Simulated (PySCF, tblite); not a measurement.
# C₇H₁₄BN: geometry, infrared bands and NMR shifts

Wanted: the infrared bands and NMR shifts of C₇H₁₄BN (`CCC#C[C@@H]1CC[B@@H-]1[NH3+]`), by calculation.

The runs use tblite 0.8.0 and PySCF 2.14.0, with density-fitted response routines of our own; the level of theory stands in each step. All values are computed, except where a source is named. Atoms are numbered from 0 throughout.

**1. The starting structure**

23 atoms, charge 0, multiplicity 1; geometry from: force field or distance geometry start.

Bonds of the start (Å): C0–C1 1.51, C1–C2 1.45, C2–C3 1.21, C3–C4 1.47, C4–C5 1.54, C5–C6 1.53, C6–B7 1.61, B7–N8 1.54, B7–C4 1.61, C0–H9 1.12, C0–H10 1.10, C0–H11 1.11, C1–H12 1.13, C1–H13 1.12, C4–H14 1.11, C5–H15 1.11, C5–H16 1.11, C6–H17 1.11, C6–H18 1.11, B7–H19 1.19, N8–H20 1.05, N8–H21 1.05, N8–H22 1.04.

**2. Optimising the geometry with GFN2-xTB**

What the job is given:

```
{"job": {"kind": "relax", "xc": "GFN2-xTB", "basis": "xTB"}, "charge": 0, "multiplicity": 1}
C      3.024100     1.617900    -0.010700
C      2.734400     0.629400     1.099800
C      1.377800     0.110600     1.015400
C      0.239300    -0.293000     0.915500
C     -1.140400    -0.802300     0.815200
C     -1.244700    -2.086100    -0.023300
C     -2.122200    -1.434900    -1.091500
B     -2.046200    -0.048700    -0.282900
N     -1.322900     1.047400    -1.085400
H      2.313400     2.481900     0.063300
H      4.053000     1.996500     0.076200
H      2.893500     1.128300    -0.999000
H      2.867800     1.123600     2.103300
H      3.454100    -0.226000     1.034000
H     -1.643800    -0.879100     1.797500
H     -0.270700    -2.429300    -0.429500
H     -1.772300    -2.890200     0.530300
H     -1.634700    -1.410700    -2.085000
H     -3.149400    -1.861100    -1.100600
H     -3.104200     0.302800     0.145200
H     -1.095800     1.850000    -0.443500
H     -1.967800     1.403500    -1.833900
H     -0.447000     0.696300    -1.517400
```

Command:

```
> OMP_NUM_THREADS=1 python probes_run.py task.json out
```

One launch serves the whole session: the jobs run in the order shown.

What it wrote:

```text
step      E/eV     max force
  0    -712.43611    2.314
  1    -712.65690    1.233
  2    -712.66893    3.651
  3    -712.75632    0.569
  4    -712.78991    0.689
  5    -712.82502    0.591
  6    -712.83761    0.239
  7    -712.84890    0.260
  8    -712.85445    0.278
  9    -712.85826    0.171
 10    -712.86162    0.112
 11    -712.86447    0.148
 12    -712.86622    0.122
 13    -712.86737    0.089
 14    -712.86842    0.079
 15    -712.86946    0.090
 16    -712.87046    0.091
 17    -712.87152    0.097
 18    -712.87279    0.100
 19    -712.87420    0.087
 20    -712.87550    0.100
 21    -712.87660    0.071
 22    -712.87767    0.079
 23    -712.87886    0.102
 24    -712.88008    0.080
 25    -712.88110    0.061
 26    -712.88186    0.060
 27    -712.88257    0.061
 28    -712.88339    0.062
 29    -712.88432    0.081
 30    -712.88522    0.070
 31    -712.88597    0.072
 32    -712.88659    0.059
 33    -712.88717    0.054
 34    -712.88774    0.052
 35    -712.88829    0.057
 36    -712.88883    0.060
 37    -712.88945    0.060
 38    -712.89017    0.075
 39    -712.89086    0.063
 40    -712.89137    0.044
 41    -712.89174    0.039
 42    -712.89210    0.043
 43    -712.89251    0.050
 44    -712.89293    0.040
 45    -712.89331    0.040
 46    -712.89366    0.037
 47    -712.89403    0.046
 48    -712.89441    0.044
 49    -712.89478    0.037
 50    -712.89516    0.047
 51    -712.89566    0.055
 52    -712.89647    0.072
 53    -712.89771    0.087
 54    -712.89919    0.098
 55    -712.90052    0.087
 56    -712.90142    0.075
 57    -712.90231    0.103
 58    -712.90327    0.090
 59    -712.90481    0.069
 60    -712.90550    0.050
 61    -712.90617    0.049
 62    -712.90650    0.033
 63    -712.90673    0.042
 64    -712.90697    0.041
 65    -712.90725    0.041
 66    -712.90748    0.030
 67    -712.90767    0.033
 68    -712.90797    0.039
 69    -712.90844    0.061
 70    -712.90904    0.062
 71    -712.90959    0.052
 72    -712.90991    0.075
 73    -712.91002    0.082
 74    -712.91049    0.052
 75    -712.91081    0.038
 76    -712.91120    0.049
 77    -712.91151    0.038
 78    -712.91181    0.042
 79    -712.91207    0.035
 80    -712.91231    0.033
 81    -712.91254    0.042
 82    -712.91277    0.039
 83    -712.91309    0.046
 84    -712.91326    0.046
 85    -712.91356    0.034
 86    -712.91385    0.041
 87    -712.91428    0.046
 88    -712.91480    0.050
 89    -712.91527    0.071
 90    -712.91524    0.142
 91    -712.91629    0.062
 92    -712.91700    0.056
 93    -712.91828    0.106
 94    -712.91921    0.060
 95    -712.92008    0.101
 96    -712.92110    0.052
 97    -712.92195    0.044
 98    -712.92253    0.046
 99    -712.92284    0.038
100    -712.92311    0.029
101    -712.92326    0.024
102    -712.92342    0.024
103    -712.92355    0.022
104    -712.92370    0.022
105    -712.92377    0.020
106    -712.92384    0.019
107    -712.92392    0.049
108    -712.92402    0.054
109    -712.92415    0.019
110    -712.92429    0.026
111    -712.92436    0.025
112    -712.92459    0.036
113    -712.92480    0.045
114    -712.92500    0.031
115    -712.92515    0.027
116    -712.92529    0.025
117    -712.92541    0.028
118    -712.92550    0.027
119    -712.92558    0.025
120    -712.92565    0.026
121    -712.92576    0.025
122    -712.92581    0.021
123    -712.92585    0.016
124    -712.92587    0.012
125    -712.92590    0.011
126    -712.92593    0.012
127    -712.92597    0.011
128    -712.92600    0.009
```

Step by step: (not every step is listed)

```tsv
step	energy from step 0 (eV)	largest force (eV/Å)
0	0.0000	2.3143
1	-0.2208	1.2331
2	-0.2328	3.6507
3	-0.3202	0.5685
4	-0.3538	0.6890
5	-0.3889	0.5910
6	-0.4015	0.2390
7	-0.4128	0.2604
8	-0.4183	0.2778
19	-0.4381	0.0869
30	-0.4491	0.0701
41	-0.4556	0.0392
52	-0.4604	0.0724
63	-0.4706	0.0419
74	-0.4744	0.0524
85	-0.4774	0.0345
96	-0.4850	0.0519
107	-0.4878	0.0486
118	-0.4894	0.0275
123	-0.4897	0.0158
124	-0.4898	0.0124
125	-0.4898	0.0115
126	-0.4898	0.0124
127	-0.4899	0.0113
128	-0.4899	0.0095
```

Close pairs (by a distance rule), those that changed most:

```tsv
bond	before (Å)	after (Å)	change (Å)
B7–N8	1.539	1.635	+0.096
C4–B7	1.611	1.660	+0.049
C3–C4	1.474	1.434	-0.040
N8–H20	1.053	1.013	-0.039
N8–H21	1.050	1.015	-0.035
C0–H9	1.121	1.090	-0.032
C1–H12	1.127	1.095	-0.032
C1–H13	1.120	1.095	-0.025
```

The end geometry stands in the next job.

**3. Harmonic vibrations with GFN2-xTB**

What the job is given:

```
{"job": {"kind": "ir", "xc": "GFN2-xTB", "basis": "xTB"}, "charge": 0, "multiplicity": 1}
C      2.864431     1.659839    -0.077833
C      2.640750     0.643404     1.045139
C      1.298242     0.085042     0.996347
C      0.210237    -0.433823     1.040618
C     -1.134299    -0.896312     0.855458
C     -1.268641    -2.085313    -0.128551
C     -2.254019    -1.353354    -1.057944
B     -2.058525     0.007899    -0.185455
N     -1.046325     1.023015    -0.971451
H      2.161525     2.487778     0.008611
H      3.874428     2.061341    -0.027783
H      2.732259     1.189596    -1.051457
H      2.793523     1.129585     2.014177
H      3.373755    -0.165084     0.955724
H     -1.584475    -1.113331     1.824706
H     -0.322032    -2.332238    -0.612916
H     -1.661999    -2.993574     0.328322
H     -1.940389    -1.355420    -2.105757
H     -3.246217    -1.801006    -1.027414
H     -2.981928     0.629527     0.220653
H     -1.328794     1.991146    -0.874122
H     -0.996604     0.772023    -1.953391
H     -0.129656     0.876243    -0.522676
```

What it wrote:

```text
mode    cm-1     km/mol
  1      12.1      5.11
  2      20.0      3.60
  3      71.6      3.93
  4     114.2      0.63
  5     134.5      1.19
  6     165.5      6.55
  7     212.2      0.30
  8     295.4      3.54
  9     300.1     10.24
 10     328.1     39.10
 11     400.9      3.52
 12     466.1      1.08
 13     470.9      0.65
 14     641.1     22.53
 15     654.7      5.23
 16     700.8      7.50
 17     741.2     24.28
 18     776.4     15.76
 19     800.3     46.24
 20     810.2      5.71
 21     851.0      8.48
 22     883.0     12.27
 23     953.4     15.59
 24     979.8     17.64
 25    1014.5    144.37
 26    1036.8     16.96
 27    1046.9     12.82
 28    1067.3     40.13
 29    1074.0     51.55
 30    1075.1     10.74
 31    1082.8     11.58
 32    1128.6     18.09
 33    1190.1     26.26
 34    1205.9      4.40
 35    1228.5     11.95
 36    1237.0      0.96
 37    1250.6    172.33
 38    1268.2      8.96
 39    1290.6     46.93
 40    1332.6      0.95
 41    1408.7      0.11
 42    1463.6      0.46
 43    1473.3     31.83
 44    1476.9     44.54
 45    1486.4      9.06
 46    1507.5      0.88
 47    1508.0      0.16
 48    1508.8      1.33
 49    2353.7     42.94
 50    2500.2    259.07
 51    2927.7     23.02
 52    2928.0     97.72
 53    2946.2     58.25
 54    2957.3      8.08
 55    2970.3    137.97
 56    2980.2     83.70
 57    3007.1    119.15
 58    3013.5     62.24
 59    3017.9     44.88
 60    3031.9     48.51
 61    3118.7    300.10
 62    3419.9     11.71
 63    3449.9     11.49
```

The strongest bands and the atoms that carry them (share of the mass-weighted mode):

```tsv
cm⁻¹	km/mol	atoms
1014	144.4	B7 39 %, H19 27 %, C4 11 %
1251	172.3	H22 37 %, H21 22 %, H20 21 %, N8 11 %
2500	259.1	H19 92 %
2928	97.7	H17 73 %
2970	138.0	H14 50 %, H15 40 %
2980	83.7	H16 68 %, H15 14 %
3007	119.2	H18 86 %
3119	300.1	H22 93 %
```

**4. NMR shieldings: PBE0/pcSseg-1**

Settings changed since step 3:

```diff
@@ -1,2 +1,2 @@
-{"job": {"kind": "ir", "xc": "GFN2-xTB", "basis": "xTB"}, "charge": 0, "multiplicity": 1}
+{"job": {"kind": "nmr", "xc": "PBE0", "basis": "pcSseg-1"}, "charge": 0, "multiplicity": 1}
 C      2.864431     1.659839    -0.077833
```

Method: GIAO PBE0/pcSseg-1 NMR shielding, non-relativistic, gas phase.

What it wrote:

```text
coarse grid: 18432 points
cycle   1  E = -354.0862152051  dE =  1.133e+00  |g| = 5.676e-01  |ddm| = 4.467e+00
cycle   2  E = -354.0680466899  dE =  1.817e-02  |g| = 6.440e-01  |ddm| = 1.544e+00
cycle   3  E = -354.1768793622  dE = -1.088e-01  |g| = 1.453e-01  |ddm| = 8.293e-01
cycle   4  E = -354.1810064886  dE = -4.127e-03  |g| = 6.706e-02  |ddm| = 1.667e-01
cycle   5  E = -354.1820383101  dE = -1.032e-03  |g| = 1.734e-02  |ddm| = 6.896e-02
cycle   6  E = -354.1821084606  dE = -7.015e-05  |g| = 4.068e-03  |ddm| = 2.276e-02
cycle   7  E = -354.1821127075  dE = -4.247e-06  |g| = 7.473e-04  |ddm| = 7.205e-03
final grid: 175864 points
cycle   8  E = -354.2311509308  dE = -6.944e-05  |g| = 1.037e-02  |ddm| = 5.815e-02
cycle   9  E = -354.2311376388  dE =  1.329e-05  |g| = 1.297e-02  |ddm| = 2.259e-02
cycle  10  E = -354.2311781065  dE = -4.047e-05  |g| = 1.226e-03  |ddm| = 1.199e-02
cycle  11  E = -354.2311784215  dE = -3.150e-07  |g| = 5.657e-04  |ddm| = 1.671e-03
cycle  12  E = -354.2311784920  dE = -7.051e-08  |g| = 2.015e-04  |ddm| = 6.258e-04
cycle  13  E = -354.2311785021  dE = -1.014e-08  |g| = 3.032e-05  |ddm| = 2.658e-04
cycle  14  E = -354.2311785024  dE = -2.337e-10  |g| = 6.567e-06  |ddm| = 5.235e-05
converged SCF energy = -354.2311785024

GIAO shielding tensors (ppm)
atom      isotropic    diamagn.    paramagn.     s11        s22        s33       span
  0 C      167.781     248.412     -80.631    153.823    163.290    186.231     32.408
  1 C      170.711     249.638     -78.927    161.773    170.252    180.109     18.337
  2 C       95.391     272.270    -176.878      8.249     29.588    248.336    240.087
  3 C       86.159     259.753    -173.593     -9.200      4.655    263.023    272.223
  4 C      173.584     254.936     -81.352    155.797    172.123    192.833     37.036
  5 C      156.797     250.266     -93.469    138.893    150.963    180.534     41.641
  6 C      174.275     254.371     -80.097    159.011    177.105    186.708     27.698
  7 B      119.201     185.032     -65.832    110.400    122.998    124.203     13.803
  8 N      215.568     318.896    -103.329    196.435    219.417    230.852     34.417
  9 H       30.641      31.130      -0.489     27.218     29.553     35.152      7.935
 10 H       30.448      27.204       3.244     25.809     27.408     38.128     12.319
 11 H       30.555      31.513      -0.959     27.121     29.456     35.087      7.966
 12 H       29.222      29.242      -0.020     23.623     28.040     36.003     12.380
 13 H       29.126      29.737      -0.611     23.577     28.110     35.691     12.115
 14 H       29.692      31.289      -1.597     24.240     29.040     35.796     11.556
 15 H       29.942      31.966      -2.024     26.254     29.383     34.189      7.935
 16 H       29.185      31.014      -1.829     24.743     27.369     35.442     10.700
 17 H       31.864      31.767       0.097     28.339     29.652     37.601      9.262
 18 H       30.570      30.878      -0.308     26.489     28.551     36.671     10.183
 19 H       29.193      30.485      -1.292     25.560     29.318     32.701      7.142
 20 H       28.628      30.018      -1.390     21.789     24.496     39.601     17.812
 21 H       29.436      31.114      -1.679     23.777     26.113     38.418     14.641
 22 H       25.090      32.387      -7.298     16.523     19.773     38.973     22.449
```

Run time: 76 s. Hardware: 1 thread of Arm Neoverse N1, shared host; peak memory 1.1 GiB.

Shifts follow as δ = σ(reference) − σ, with reference shieldings (ppm) from runs at the same level and on the same kind of geometry: 1H TMS 31.72, 13C TMS 186.9, 15N NH3 267.7, 11B BF3·OEt2 100.1. The references are single molecules in the gas phase, so shifts against H2O, NH3, PH3, H3PO4 or CFCl3 are not on the usual liquid scales and can be off by tens of ppm. Atoms listed in one row are averaged.

```tsv
atoms	environment	σ (ppm)	δ (ppm)	δ scaled to CDCl3
C3	alkyne carbon	86.2	100.8	96.4
C2	alkyne carbon	95.4	91.5	87.4
C5	sp3 CH2 in a ring	156.8	30.1	27.5
C0	methyl carbon	167.8	19.1	16.8
C1	propargylic sp3 CH2	170.7	16.2	13.9
C4	propargylic sp3 CH bonded to B	173.6	13.3	11.1
C6	sp3 CH2 bonded to B	174.3	12.7	10.4
H20, H21, H22	hydrogen on a donor nitrogen of a Lewis adduct	27.72	4.00	–
H13	hydrogen on a propargylic sp3 CH2	29.13	2.59	2.55
H16	hydrogen on an sp3 CH2 in a ring	29.18	2.53	2.49
H19	hydrogen on a boron bonded to 2 C, N, in a 4-membered ring	29.19	2.52	–
H12	hydrogen on a propargylic sp3 CH2	29.22	2.49	2.46
H14	hydrogen on a propargylic sp3 CH bonded to B	29.69	2.02	2.01
H15	hydrogen on an sp3 CH2 in a ring	29.94	1.78	1.78
H9, H10, H11	hydrogen on a methyl carbon	30.55	1.17	1.21
H18	hydrogen on an sp3 CH2 bonded to B	30.57	1.15	1.19
H17	hydrogen on an sp3 CH2 bonded to B	31.86	-0.15	-0.03
B7	boron bonded to 2 C, N, H, in a 4-membered ring	119.2	-19.1	–
N8	donor nitrogen of a Lewis adduct	215.6	52.2	–
```

The scaled column applies a straight-line fit of computed shieldings to shifts measured in CDCl3 (root-mean-square error 0.16 ppm for H, 1.9 ppm for C).

The run also stored atomic charges by several schemes (e):

```tsv
atoms	Mulliken	IAO	Hirshfeld	ESP fit
C0	-0.30	-0.41	-0.12	-0.22
C1	-0.21	-0.26	-0.05	0.18
C2	-0.28	-0.14	-0.08	-0.13
C3	0.02	-0.04	-0.05	-0.30
C4	-0.44	-0.27	-0.10	-0.06
C5	-0.14	-0.24	-0.07	0.09
C6	-0.42	-0.41	-0.17	-0.45
B7	0.27	-0.03	0.03	0.41
N8	-0.35	-0.43	-0.09	-0.93
```

Mayer bond orders: C0–C1 1.06, C1–C2 1.08, C2–C3 2.54, C3–C4 1.17, C4–C5 0.97, C5–C6 1.03, C6–B7 0.96, B7–N8 0.64, B7–C4 0.81.

Ring of atoms C4, C5, C6, B7: NICS(0) 1.9, NICS(1) -0.7, NICS(1)zz 4.8 ppm (means of both faces).

The two faces differ (NICS(1)zz 2.1 and 7.4 ppm).

**5. Outcome**

| quantity | value |
| --- | --- |
| strongest single infrared mode (GFN2-xTB) | 3119 cm⁻¹, 300 km/mol |
| zero-point energy (GFN2-xTB) | 124.0 kcal/mol |
| 13C shifts against TMS (PBE0/pcSseg-1) | 100.8, 91.5, 30.1, 19.1, 16.2, 13.3, 12.7 ppm |
| 1H shifts against TMS (PBE0/pcSseg-1, means over atoms taken as alike) | 4.00, 2.59, 2.53, 2.52, 2.49, 2.02, 1.78, 1.17, 1.15, -0.15 ppm |
| 11B shifts against BF3·OEt2 (PBE0/pcSseg-1) | -19.1 ppm |
| 15N shifts against NH3 (PBE0/pcSseg-1) | 52.2 ppm |

**Reading.** The optimisation took 128 steps and gained 0.490 eV; among the close pairs (by a distance rule), B7–N8 changed most, from 1.539 to 1.635 Å. No mode is imaginary among the 63: a minimum at this level. The strongest single mode, at 3119 cm⁻¹, moves mainly H22. Unscaled tight-binding wavenumbers are off by several per cent, some by more. Its intensities can rank the bands wrongly. At PBE0/pcSseg-1: The widest tensor belongs to C3: span 272 ppm, with a paramagnetic part of -174 ppm.
